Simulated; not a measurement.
**Be2Cr: a trial structure relaxed**

Aim: relax Be2Cr from this start, fluorite type (Fm-3m, No. 225), and see where it ends.

Method: DFT r2SCAN, scalar-relativistic, plane waves, PAW.

## (1) The starting structure

Symmetry: Fm-3m, No. 225, cubic system. The conventional cell has a = 4.839 Å, b = 4.839 Å, c = 4.839 Å, α = 90.00°, β = 90.00°, γ = 90.00°. Be (site symmetry -43m) is surrounded by 4 Cr at 2.10 Å. Cr (site symmetry m-3m) is surrounded by 8 Be at 2.10 Å.

Coordinates:

```cif
data_structure
_symmetry_space_group_name_H-M 'Fm-3m'
_symmetry_Int_Tables_number 225
_cell_length_a 4.8388
_cell_length_b 4.8388
_cell_length_c 4.8388
_cell_angle_alpha 90.000
_cell_angle_beta 90.000
_cell_angle_gamma 90.000
_cell_volume 113.29
loop_
_atom_site_label
_atom_site_type_symbol
_atom_site_symmetry_multiplicity
_atom_site_Wyckoff_symbol
_atom_site_fract_x
_atom_site_fract_y
_atom_site_fract_z
_atom_site_occupancy
Be1 Be 8 c 0.25000 0.75000 0.75000 1
Cr1 Cr 4 a 0.00000 0.00000 0.00000 1
```

This is candidate A: fluorite type (Fm-3m, No. 225).

## (2) A first look at the start (candidate A)

Input file input.yaml:

```yaml
crystal:
  lattice:
    - [0.0, 2.4193805759, 2.4193805759]
    - [2.4193805759, 0.0, 2.4193805759]
    - [2.4193805759, 2.4193805759, 0.0]
  atoms:
    - { symbol: Be, position: [0.25, 0.25, 0.25] }
    - { symbol: Be, position: [0.75, 0.75, 0.75] }
    - { symbol: Cr, position: [0.0, 0.0, 0.0], spin: 3.0 }
basis:
  ecutwfc: 500
kpoints:
  mp_grid: { grid: [6, 6, 6] }
hamiltonian:
  xc: r2scan
scf:
  occupations: { method: gaussian, width: 0.1 }
  lower_state_search: "off"
output:
  forces: true
  stress: true
  eigenvalues: true
  populations: true
magnetization:
  spin_polarized: true
```

Launch:

```sh
$ dft run input.yaml --threads 1 --pin off --max-ram 2560MiB --backend cpu --events-out ev --progress --plain --runs-dir out
```

The program printed, cut to the lines that bear on the results:

```text
Warning: RAYON_NUM_THREADS=1 ignored (pool sized by the plan → 1); use --threads N
[...]
Pseudopotentials: kind: paw
Pseudopotential: Be, paw, valence charge 2, recommended cutoff 500 eV (meta_gga), Be.paw
Pseudopotential: Cr, paw, valence charge 14, recommended cutoff 500 eV (meta_gga), Cr.paw
Functional definition: r2SCAN
[...]
Crystal: 3 atoms, lattice volume = 28.323 Å³
Basis set: ecut = 500 eV, 725 PW (Γ), exchange–correlation on 100×100×100 points (64 copies of the dense FFT grid, shifted against one another)
Bands: 15, of which v1, the nominal top of the filled ones, is band 9 counted from 1 (8 counted from 0)
Symmetry: 48 space group operations
Space group: Fm-3m (ITA 225), of the structure as read, at distance tolerance 3.0e-5 Å
Magnetic group: BNS 225.116 (UNI 1618), of the structure as read, at distance tolerance 3.0e-5 Å
k-points: 16 of 216
[...]
Starting moments: Σ|m| = 3 μB on 1 of 3 sites
[...]
SCF iter   1: F=-3553.397529 eV  HF=-3567.556530 eV  |F-HF|=1.42e1  |Δ(HF+E_count)|=         —  Δρ=1.92e-1 (↑1.92e-1 ↓5.49e-2)  dr2=1.68e1  dr2_τ=1.45e-1  dr2_m=1.68e0  M=1.316 μB ∫|m|=1.419 μB  β_m=0.30  ethr=3.10e-3  ⟨swp⟩=5.1  Hψ=2615  notcnv=0
[...]
spin-set hold released at iteration 2 (the charge has settled, or the pull on large starting moments outlasts its swing): the magnetisation degrees of freedom join the quasi-Newton model from the next iteration; the mixer history was flushed
[...]
this state was not tested for a lower state beside it, because the mixer in use, unlike msr1, does not test its closes by its own steps (another_mixer; see scf.mixing.algorithm and scf.lower_state_search)
SCF converged after 14 iterations
Magnetization: 1.6310 μB (9.8155 up, 8.1845 down)
Absolute magnetization: 2.0271 μB (∫|ρ↑−ρ↓|, with the PAW one-centre terms)
Spin contamination: 0.1066 ħ² per cell (⟨S²⟩ above its minimum at these occupations)
Per-site moments (μB) at R_I (Å): [(-0.05259298786683337, 0.8642885790627103), (-0.052592987866833266, 0.8642885790627103), (1.5773530586209592, 0.8642885790627103)]
Free energy (F): -3565.402130 eV
[...]
E sigma→0 (E₀):  -3565.398572 eV
Entropy (-TS):   -0.007115 eV (-2.372 meV/atom)
Fermi energy:    11.245710 eV
[...]
--- Forces (eV/Å), atoms counted from 1 ---
  atom   1  Be    -0.00000000    -0.00000000     0.00000000
  atom   2  Be    -0.00000000    -0.00000000    -0.00000000
  atom   3  Cr    -0.00000000     0.00000000     0.00000000
[...]
--- Stress (GPa, compression-positive) ---
       35.228230       0.000000      -0.000000
        0.000000      35.228230       0.000000
        0.000000      -0.000000      35.228230
  P = ⅓ Tr σ = 35.2282 GPa (352.282 kbar)
--- Band table (eV; the first three rows and the last of 32) ---
  k-point 0 ↑: bands = ["-63.2700", "-33.4928", "-33.4928", "-33.4928", "2.1392", "8.2761", "8.2761", "8.2761", "10.5367", "10.5367", "20.6945", "20.6945", "20.6945", "22.0470", "22.0470"]
[...]
--- Löwdin populations: 3 sites ---
  site symbol       q [e]    m [muB]
     0     Be      1.0330    -0.0594
     1     Be      1.0330    -0.0594
     2     Cr     15.0621     1.9416
  spilling = 0.048432 (of n_electrons = 18.000000)
```

It took 6 s on 1 thread of Arm Neoverse V1, shared host; peak memory 0.34 GiB.

Site by site:

| atom | moment in the atom's sphere (μB) | Löwdin electrons |
| --- | --- | --- |
| Be1 | -0.05 | 1.03 |
| Be2 | -0.05 | 1.03 |
| Cr3 | 1.58 | 15.06 |

The Löwdin counts miss 0.87 of the 18 electrons, which the atomic orbitals do not span, so they are no charges.

Read-out: pressure 35.2 GPa, largest force 0.00 eV/Å, gap on this mesh none (metal). Stress or forces are large, so a loose relaxation on a coarse mesh comes first.

## (3) A loose first relaxation (candidate A)

input.yaml: that of step 2 with these lines changed.

```diff
@@ -8,3 +8,3 @@
     - { symbol: Be, position: [0.75, 0.75, 0.75] }
-    - { symbol: Cr, position: [0.0, 0.0, 0.0], spin: 3.0 }
+    - { symbol: Cr, position: [0.0, 0.0, 0.0], spin: 1.74 }
 basis:
@@ -25 +25,6 @@
   spin_polarized: true
+relax:
+  adjacent_minimum: "off"
+  f_tol: 0.04
+  max_steps: 70
+  cell: { stress_tol: 0.4 }
```

Launch:

```sh
$ dft run input.yaml --threads 1 --pin off --max-ram 2560MiB --backend cpu --events-out ev --progress --plain --runs-dir out
```

The program printed:

```text
Warning: RAYON_NUM_THREADS=1 ignored (pool sized by the plan → 1); use --threads N
Engine: dft, aarch64-unknown-linux-gnu
[... 4 set-up lines as earlier in the session ...]
  parameter k0 = 0.174
  parameter k1 = 0.065
  parameter a1 = 4.9479
  exchange = r2scan_x(k0 = k0, k1 = k1, a1 = a1)
  correlation = r2scan_c
Crystal: 3 atoms, lattice volume = 28.323 Å³
Basis set: ecut = 500 eV, 725 PW (Γ), exchange–correlation on 100×100×100 points (64 copies of the dense FFT grid, shifted against one another)
Bands: 14, of which v1, the nominal top of the filled ones, is band 9 counted from 1 (8 counted from 0)
[... 2 set-up lines as earlier in the session ...]
Magnetic group: BNS 225.116 (UNI 1618), of the structure as read, at distance tolerance 3.0e-5 Å
k-points: 16 of 216
Non-local potential: Be, projectors of the file, l = 0: 2, l = 1: 2, l = 2: 1
Non-local potential: Cr, projectors of the file, l = 0: 3, l = 1: 2, l = 2: 3, l = 3: 1
PAW form: soft (Blöchl's): semilocal exchange-correlation on the pseudo side does not see the compensation charge
PAW frozen core: Be, regenerated for the run's functional (the file was generated under x = pbe(κ = 0.804, μ = 0.2195149727645171), c = pbe(β = 0.06672455060314922))
PAW frozen core: Cr, regenerated for the run's functional (the file was generated under x = pbe(κ = 0.804, μ = 0.2195149727645171), c = pbe(β = 0.06672455060314922))
PAW one-centre angular grid: Be, 302 points (default); XC on 255 of its mesh's 2635 points in the sphere
PAW one-centre angular grid: Cr, 590 points (default); XC on 160 Gauss nodes
Initial density: superposition of atomic densities (chi_scale 0.1, normalization cell)
Starting moments: Σ|m| = 1.74 μB on 1 of 3 sites
Initial wavefunctions: pseudopotential atomic-orbital guess
Functional: x = r2scan, c = r2scan; τ floored in thin density (d = 2e-4 eV/Å³)
SCF iter   1: F=-3551.439093 eV  HF=-3568.061823 eV  |F-HF|=1.66e1  |Δ(HF+E_count)|=         —  Δρ=1.90e-1 (↑1.90e-1 ↓6.67e-2)  dr2=1.93e1  dr2_τ=1.41e-1  dr2_m=1.25e0  M=0.660 μB ∫|m|=0.776 μB  β_m=0.30  ethr=3.10e-3  ⟨swp⟩=5.0  Hψ=2523  notcnv=0
preconditioner: auto → none  [metal: Δε(μ)=0.062 eV  Ē_g=7.717 eV  σ=0.100 eV  W_gap=0.32  n_scr=8 (ndim 8)  ℏωp=22.1 eV  f_vac=0.000  D(μ)=2.49/eV (n_scr^D=26)  sad-step TF]
SCF iter   2: F=-3565.086072 eV  HF=-3565.211520 eV  |F-HF|=1.25e-1  |Δ(HF+E_count)|=    2.85e0  Δρ=2.53e-2 (↑2.27e-2 ↓2.53e-2)  dr2=4.75e-1  dr2_τ=1.37e-2  dr2_m=4.41e-2  M=1.211 μB ∫|m|=1.358 μB  β_m=0.30  ethr=3.10e-3  ⟨swp⟩=3.0  Hψ=1381  notcnv=0  defer=16  κ⁻¹=1.0e0(r=1)
SCF iter   3: F=-3565.300586 eV  HF=-3565.237326 eV  |F-HF|=6.33e-2  |Δ(HF+E_count)|=   2.58e-2  Δρ=1.84e-2 (↑9.21e-3 ↓1.84e-2)  dr2=8.22e-2  dr2_τ=4.32e-3  dr2_m=1.24e-2  M=1.272 μB ∫|m|=1.494 μB  β_m=1.00  ethr=2.64e-3  ⟨swp⟩=2.0  Hψ=890  notcnv=0  defer=15  κ⁻¹=1.4e-3(r=2)
SCF iter   4: F=-3565.341285 eV  HF=-3565.341314 eV  |F-HF|=2.84e-5  |Δ(HF+E_count)|=   1.04e-1  Δρ=8.71e-3 (↑2.97e-3 ↓8.71e-3)  dr2=1.80e-2  dr2_τ=5.26e-4  dr2_m=5.87e-3  M=1.324 μB ∫|m|=1.619 μB  β_m=1.00  ethr=4.57e-4  ⟨swp⟩=2.0  Hψ=1002  notcnv=0  defer=15  κ⁻¹=2.2e-5(r=3)
SCF iter   5: F=-3565.351731 eV  HF=-3565.359885 eV  |F-HF|=8.15e-3  |Δ(HF+E_count)|=   1.86e-2  Δρ=1.64e-2 (↑1.64e-2 ↓3.95e-3)  dr2=5.79e-2  dr2_τ=1.09e-3  dr2_m=2.43e-2  M=1.466 μB ∫|m|=1.786 μB  β_m=1.00  ethr=1.00e-4  ⟨swp⟩=2.4  Hψ=1006  notcnv=0  defer=15  κ⁻¹=1.3e-5(r=4)
SCF iter   6: F=-3565.390925 eV  HF=-3565.358411 eV  |F-HF|=3.25e-2  |Δ(HF+E_count)|=   1.47e-3  Δρ=2.36e-3 (↑1.47e-3 ↓2.36e-3)  dr2=5.33e-4  dr2_τ=6.68e-5  dr2_m=8.21e-4  M=1.484 μB ∫|m|=1.822 μB  β_m=1.00  ethr=1.00e-4  ⟨swp⟩=2.4  Hψ=1031  notcnv=0  defer=16  κ⁻¹=1.3e-6(r=5)
SCF iter   7: F=-3565.394592 eV  HF=-3565.373963 eV  |F-HF|=2.06e-2  |Δ(HF+E_count)|=   1.56e-2  Δρ=3.93e-3 (↑3.93e-3 ↓1.84e-3)  dr2=1.40e-3  dr2_τ=7.40e-5  dr2_m=2.12e-3  M=1.527 μB ∫|m|=1.872 μB  β_m=1.00  ethr=2.96e-6  ⟨swp⟩=2.0  Hψ=993  notcnv=0  defer=16  κ⁻¹=1.0e-7(r=6)
SCF iter   8: F=-3565.385251 eV  HF=-3565.384711 eV  |F-HF|=5.40e-4  |Δ(HF+E_count)|=   1.07e-2  Δρ=7.40e-3 (↑7.40e-3 ↓1.19e-3)  dr2=1.89e-2  dr2_τ=1.95e-4  dr2_m=3.16e-3  M=1.579 μB ∫|m|=1.926 μB  β_m=1.00  ethr=2.96e-6  ⟨swp⟩=2.2  Hψ=852  notcnv=0  defer=16  κ⁻¹=1.8e-8(r=7)
SCF iter   9: F=-3565.392788 eV  HF=-3565.389339 eV  |F-HF|=3.45e-3  |Δ(HF+E_count)|=   4.63e-3  Δρ=4.77e-3 (↑4.77e-3 ↓1.29e-3)  dr2=1.04e-2  dr2_τ=7.05e-5  dr2_m=8.84e-4  M=1.600 μB ∫|m|=1.953 μB  β_m=1.00  ethr=2.96e-6  ⟨swp⟩=2.1  Hψ=848  notcnv=0  defer=16  κ⁻¹=4.2e-9(r=8)
SCF iter  10: F=-3565.394691 eV  HF=-3565.394364 eV  |F-HF|=3.27e-4  |Δ(HF+E_count)|=   5.02e-3  Δρ=4.15e-3 (↑4.15e-3 ↓1.39e-3)  dr2=8.89e-3  dr2_τ=5.56e-5  dr2_m=5.32e-4  M=1.613 μB ∫|m|=1.974 μB  β_m=1.20  ethr=2.96e-6  ⟨swp⟩=2.0  Hψ=693  notcnv=0  defer=16
Mixer restart at iter 10: flushing history
spin-set hold released at iteration 10 (site moments contracting): the magnetisation degrees of freedom join the quasi-Newton model from the next iteration; the mixer history was flushed
SCF iter  11: F=-3565.396580 eV  HF=-3565.396566 eV  |F-HF|=1.36e-5  |Δ(HF+E_count)|=   2.20e-3  Δρ=3.40e-3 (↑3.40e-3 ↓1.20e-3)  dr2=5.44e-3  dr2_τ=6.03e-5  dr2_m=4.04e-4  M=1.599 μB ∫|m|=1.965 μB  β_m=1.20  ethr=2.96e-6  ⟨swp⟩=2.5  Hψ=1008  notcnv=0  defer=16  κ⁻¹=1.0e0(r=1)
SCF iter  12: F=-3565.401444 eV  HF=-3565.398100 eV  |F-HF|=3.34e-3  |Δ(HF+E_count)|=   1.53e-3  Δρ=9.91e-4 (↑9.91e-4 ↓5.41e-4)  dr2=9.70e-5  dr2_τ=5.46e-6  dr2_m=1.24e-4  M=1.613 μB ∫|m|=1.981 μB  β_m=1.20  ethr=2.96e-6  ⟨swp⟩=2.1  Hψ=868  notcnv=0  defer=16  κ⁻¹=2.2e-3(r=2)
SCF iter  13: F=-3565.401501 eV  HF=-3565.398458 eV  |F-HF|=3.04e-3  |Δ(HF+E_count)|=   3.57e-4  Δρ=9.63e-4 (↑9.63e-4 ↓5.02e-4)  dr2=9.87e-5  dr2_τ=5.06e-6  dr2_m=1.13e-4  M=1.614 μB ∫|m|=1.984 μB  β_m=1.20  ethr=5.39e-7  ⟨swp⟩=1.0  Hψ=484  notcnv=0  defer=16  κ⁻¹=2.4e-6(r=3)
SCF iter  14: F=-3565.402112 eV  HF=-3565.402052 eV  |F-HF|=6.03e-5  |Δ(HF+E_count)|=   3.59e-3  Δρ=1.82e-4 (↑1.82e-4 ↓1.34e-4)  dr2=5.91e-6  dr2_τ=2.93e-7  dr2_m=4.49e-6  M=1.630 μB ∫|m|=2.021 μB  β_m=1.20  ethr=5.39e-7  ⟨swp⟩=2.5  Hψ=768  notcnv=0  defer=16  κ⁻¹=8.3e-7(r=4)
SCF iter  15: F=-3565.402124 eV  HF=-3565.402113 eV  |F-HF|=1.02e-5  |Δ(HF+E_count)|=   6.15e-5  Δρ=1.49e-4 (↑1.49e-4 ↓8.63e-5)  dr2=4.91e-6  dr2_τ=1.58e-7  dr2_m=2.84e-6  M=1.631 μB ∫|m|=2.025 μB  β_m=1.20  ethr=3.28e-8  ⟨swp⟩=2.1  Hψ=761  notcnv=0  defer=16  κ⁻¹=5.6e-7(r=5)
SCF iter  16: F=-3565.402128 eV  HF=-3565.402117 eV  |F-HF|=1.15e-5  |Δ(HF+E_count)|=   3.12e-6  Δρ=2.43e-5 (↑1.88e-5 ↓2.43e-5)  dr2=6.16e-7  dr2_τ=3.68e-9  dr2_m=1.50e-8  M=1.631 μB ∫|m|=2.027 μB  β_m=1.20  ethr=2.73e-8  ⟨swp⟩=2.0  Hψ=718  notcnv=0  defer=16  κ⁻¹=5.2e-7(r=6)
SCF iter  17: F=-3565.402129 eV  HF=-3565.402125 eV  |F-HF|=3.44e-6  |Δ(HF+E_count)|=   8.92e-6  Δρ=5.56e-5 (↑5.56e-5 ↓2.59e-5)  dr2=4.80e-7  dr2_τ=1.52e-8  dr2_m=4.06e-7  M=1.631 μB ∫|m|=2.027 μB  β_m=1.20  ethr=3.42e-9  ⟨swp⟩=2.0  Hψ=719  notcnv=0  defer=16  κ⁻¹=2.8e-7(r=7)
SCF iter  18: F=-3565.402130 eV  HF=-3565.402129 eV  |F-HF|=4.95e-7  |Δ(HF+E_count)|=   3.63e-6  Δρ=5.14e-6 (↑4.39e-6 ↓5.14e-6)  dr2=5.82e-9  dr2_τ=2.69e-10  dr2_m=3.83e-9  M=1.631 μB ∫|m|=2.027 μB  β_m=1.20  ethr=5.56e-10  ⟨swp⟩=5.1  Hψ=1953  notcnv=0  κ⁻¹=4.3e-8(r=8)
iter 19 did not close the SCF: its close was put off for a magnetic moment that had not settled (scf_convergence_deferred on its scf_iter line)
SCF iter  19: F=-3565.402130 eV  HF=-3565.402130 eV  |F-HF|=1.33e-7  |Δ(HF+E_count)|=   4.24e-7  Δρ=1.29e-5 (↑1.29e-5 ↓6.21e-6)  dr2=1.92e-8  dr2_τ=9.75e-10  dr2_m=2.23e-8  M=1.631 μB ∫|m|=2.027 μB  β_m=1.20  ethr=3.23e-11  ⟨swp⟩=4.2  Hψ=1473  notcnv=0  κ⁻¹=7.1e-8(r=8)
SCF iter  20: F=-3565.402130 eV  HF=-3565.402130 eV  |F-HF|=2.48e-8  |Δ(HF+E_count)|=   1.48e-7  Δρ=1.55e-6 (↑1.55e-6 ↓7.60e-7)  dr2=2.74e-10  dr2_τ=1.04e-11  dr2_m=3.07e-10  M=1.631 μB ∫|m|=2.027 μB  ethr=3.23e-11  ⟨swp⟩=2.1  Hψ=1457  notcnv=0
SCF 1 converged in 20 iterations: F = -3565.402130 eV  dr2 = 2.74e-10
relax step   1: F+E_penalty+E_count = -3565.40212971 eV  Δ(F+E_penalty+E_count) = +0.000e0 eV  max|allowed force component| = 3.084e-18 eV/Å  Δτ_max = 0.0000 Å  P = +35.228 GPa  Ω = 28.323 Å³  (20 SCF iters, dr2 threshold 1.00e-7 eV, accepted)
[... 24 lines left out ...]
relax step   2: F+E_penalty+E_count = -3565.87929067 eV  Δ(F+E_penalty+E_count) = -4.772e-1 eV  max|allowed force component| = 3.701e-17 eV/Å  Δτ_max = 0.0000 Å  P = +19.461 GPa  Ω = 31.272 Å³  energy of the carried Pulay correction = -1.028e-3 eV  (16 SCF iters, dr2 threshold 3.00e-7 eV, accepted)
[... 20 lines left out ...]
relax step   3: F+E_penalty+E_count = -3566.26288712 eV  Δ(F+E_penalty+E_count) = -3.836e-1 eV  max|allowed force component| = 2.776e-17 eV/Å  Δτ_max = 0.0000 Å  P = +6.072 GPa  Ω = 35.868 Å³  energy of the carried Pulay correction = -2.442e-3 eV  (14 SCF iters, dr2 threshold 3.00e-7 eV, accepted)
[... 18 lines left out ...]
relax step   4: F+E_penalty+E_count = -3566.31545378 eV  Δ(F+E_penalty+E_count) = -5.257e-2 eV  max|allowed force component| = 3.354e-17 eV/Å  Δτ_max = 0.0000 Å  P = -0.406 GPa  Ω = 39.521 Å³  energy of the carried Pulay correction = -3.432e-3 eV  (12 SCF iters, dr2 threshold 3.00e-7 eV, accepted)
[... 12 lines left out ...]
relax step   5: F+E_penalty+E_count = -3566.31588770 eV  Δ(F+E_penalty+E_count) = -4.339e-4 eV  max|allowed force component| = 3.257e-17 eV/Å  Δτ_max = 0.0000 Å  P = -0.007 GPa  Ω = 39.242 Å³  energy of the carried Pulay correction = -3.360e-3 eV  (7 SCF iters, dr2 threshold 3.00e-7 eV, accepted)
[... 16 lines left out ...]
relax step   6: F+E_penalty+E_count = -3566.31958603 eV  Δ(F+E_penalty+E_count) = -3.698e-3 eV  max|allowed force component| = 3.257e-17 eV/Å  Δτ_max = 0.0000 Å  P = +0.008 GPa  Ω = 39.242 Å³  stress off target by 7.80e-3 GPa  SCF on the basis re-selected at this cell (its energy is not comparable with the rows above)  (10 SCF iters)
basis re-selected at this cell: Δ(F+E_penalty+E_count) = -3.698e-3 eV, ΔP = +0.015 GPa vs the last step (what re-selecting the basis moved, of the pressure what is left beyond the Pulay correction that the steps carried, after the strain that the cell walked since its last selection, with what the two solves' SCF thresholds leave and, on support functions, any second-order correction that the steps lacked; it is no measure of the basis error at this ecutwfc). The dense FFT grid was sized anew with the basis: this SCF ran on 30×30×30 points, the steps before it on 25×25×25, so part of this shift can come from that change (see relax.cell in the input reference). This SCF's stress stands 7.80e-3 GPa from its target on what of the cell is left free (relax.cell.stress_tol is 4.00e-1 GPa) and its largest allowed force component is 3.26e-17 eV/Å (relax.f_tol is 4.00e-2 eV/Å): within both
SCF converged after 10 iterations
Stability not checked: this state was not tested for a lower state beside it, because the mixer in use, unlike msr1, does not test its closes by its own steps (another_mixer; see scf.mixing.algorithm and scf.lower_state_search)
Magnetization: 3.2047 μB (10.6024 up, 7.3976 down)
Absolute magnetization: 3.4453 μB (∫|ρ↑−ρ↓|, with the PAW one-centre terms)
Spin contamination: 0.1898 ħ² per cell (⟨S²⟩ above its minimum at these occupations)
Per-site moments (μB) at R_I (Å): [(-0.009673905409041714, 0.9635229699513409), (-0.009673905409041943, 0.9635229699513408), (2.8109779153242798, 0.9635229699513408)]
Free energy (F): -3566.319586 eV
Harris-Foulkes:  -3566.319586 eV  (|F-HF|=7.76e-10)
Internal energy: -3566.311078 eV  (E = F + TS)
E sigma→0 (E₀):  -3566.315332 eV
Entropy (-TS):   -0.008508 eV (-2.836 meV/atom)
Fermi energy:    7.488734 eV
--- Per-component energies (eV) ---
  E_band       = -296.058286
  E_kinetic    = 378.655890
  E_local      = -2031.215351  (includes V_loc(G=0)·N_el)
  E_nonlocal   = 95.240724
  E_hartree    = 871.877584
  E_xc         = -170.821941
  E_vxc        = -238.720182  (∫ρ·V_xc dr)
  E_paw        = -1329.874726  (= ΣΔE_a)
  E_vpaw       = -258.368705  (= ΣTr[D̂ρ^β])
  E_aug_tail   = 0.000218  (compensation charges beyond the density's cutoff)
  E_vtau       = 14.595559  (kinetic-family band-sum trace: ∫τ·v_τ [+ j·A + Jᵃ·Aᵃ] dr)
  E_ewald      = -1379.877094
  E_core_change = -0.296381  (= ΣΔE_core)
  E_smearing   = -0.008508  (= −TS)
  E_closure    = 0.000000  (closes the sum)
  Σ components = -3566.319586   (vs F -3566.319586, Δ=0.00e0)
--- Forces (eV/Å), atoms counted from 1 ---
  atom   1  Be     0.00000000     0.00000000     0.00000000
  atom   2  Be    -0.00000000    -0.00000000    -0.00000000
  atom   3  Cr    -0.00000000     0.00000000    -0.00000000
  max |Σ_I F_I| component: 1.04e-17 eV/Å
--- Stress (GPa, compression-positive) ---
        0.007796       0.000000       0.000000
        0.000000       0.007796       0.000000
        0.000000      -0.000000       0.007796
  P = ⅓ Tr σ = 0.0078 GPa (0.078 kbar)
--- Band table (eV; the first three rows and the last of 32) ---
  k-point 0 ↑: bands = ["-67.6687", "-37.8606", "-37.8606", "-37.8606", "-0.6514", "4.8807", "4.8807", "4.8807", "6.4548", "6.4548", "14.2589", "14.2589", "14.2589", "15.4101"]
  k-point 1 ↑: bands = ["-67.6685", "-37.8638", "-37.8612", "-37.8612", "-0.2409", "4.7225", "5.0318", "5.0318", "6.3986", "6.3986", "11.1631", "13.0756", "13.0756", "15.3521"]
  k-point 2 ↑: bands = ["-67.6682", "-37.8701", "-37.8624", "-37.8624", "0.9236", "4.1875", "5.2492", "5.2492", "6.4905", "6.4905", "8.1169", "11.5840", "11.5840", "14.7193"]
  k-point 15 ↓: bands = ["-63.7209", "-33.9092", "-33.9049", "-33.9028", "4.5265", "4.6555", "5.4307", "6.2412", "8.7527", "9.6932", "9.9004", "10.8343", "11.5770", "15.9437"]
--- Relaxed structure (5 steps of the walk, 5 accepted, 1 SCFs on fresh bases) ---
  F+E_penalty+E_count = -3566.31958603 eV   max|allowed force component| = 3.257e-17 eV/Å   (the final SCF, on the basis selected at the relaxed cell)
  cell:  # Å, volume = 39.2421 Å³
    - [1.3375352619432384e-33, 2.6971648294390027, 2.6971648294390027]
    - [2.6971648294390027, 8.088902069140288e-34, 2.6971648294390027]
    - [2.6971648294390027, 2.6971648294390027, 9.553822561679228e-35]
  atoms:
    - { symbol: Be, position: [0.25, 0.25, 0.25] }
    - { symbol: Be, position: [0.75, 0.75, 0.75] }
    - { symbol: Cr, position: [-2.9022385559575616e-36, 1.250726615781712e-35, 7.566550520889362e-36] }
--- Löwdin populations: 3 sites ---
  site symbol       q [e]    m [muB]
     0     Be      1.1392    -0.0711
     1     Be      1.1392    -0.0711
     2     Cr     14.7676     3.5020
  spilling = 0.053002 (of n_electrons = 18.000000)
```

Wall time 36 s (1 thread of Arm Neoverse V1, shared host); peak memory 0.42 GiB.

The steps of the relaxation:

| step | E - E(step 1) (eV/cell) | largest force component (eV/Å) | pressure (GPa) | volume (Å³) |
| --- | --- | --- | --- | --- |
| 1 | 0.0000 | 0.0000 | 35.23 | 28.32 |
| 2 | -0.4772 | 0.0000 | 19.46 | 31.27 |
| 3 | -0.8608 | 0.0000 | 6.07 | 35.87 |
| 4 | -0.9133 | 0.0000 | -0.41 | 39.52 |
| 5 | -0.9138 | 0.0000 | -0.01 | 39.24 |
| 6 | -0.9175 | 0.0000 | 0.01 | 39.24 |

Step 1 is the start. Step 6 repeats the geometry before it on a plane-wave basis chosen anew for that cell, so its energy need not be comparable with the rows above.

Lengths and angles in the start's conventional setting:

|  | before | after | change |
| --- | --- | --- | --- |
| a (Å) | 4.839 | 5.394 | +11.5 % |
| b (Å) | 4.839 | 5.394 | +11.5 % |
| c (Å) | 4.839 | 5.394 | +11.5 % |
| volume (Å³/atom) | 9.44 | 13.08 | +38.6 % |
| shortest distance (Å) | 2.095 | 2.336 | +11.5 % |
| space group (0.01 Å) | Fm-3m | Fm-3m | same |

The run keeps the 48 symmetry operations of the start, so it could not have lowered the symmetry.

Site by site:

| atom | moment in the atom's sphere (μB) | Löwdin electrons |
| --- | --- | --- |
| Be1 | -0.01 | 1.14 |
| Be2 | -0.01 | 1.14 |
| Cr3 | 2.81 | 14.77 |

The Löwdin counts miss 0.95 of the 18 electrons, which the atomic orbitals do not span, so they are no charges.

(Continued in part 2 of 2.)
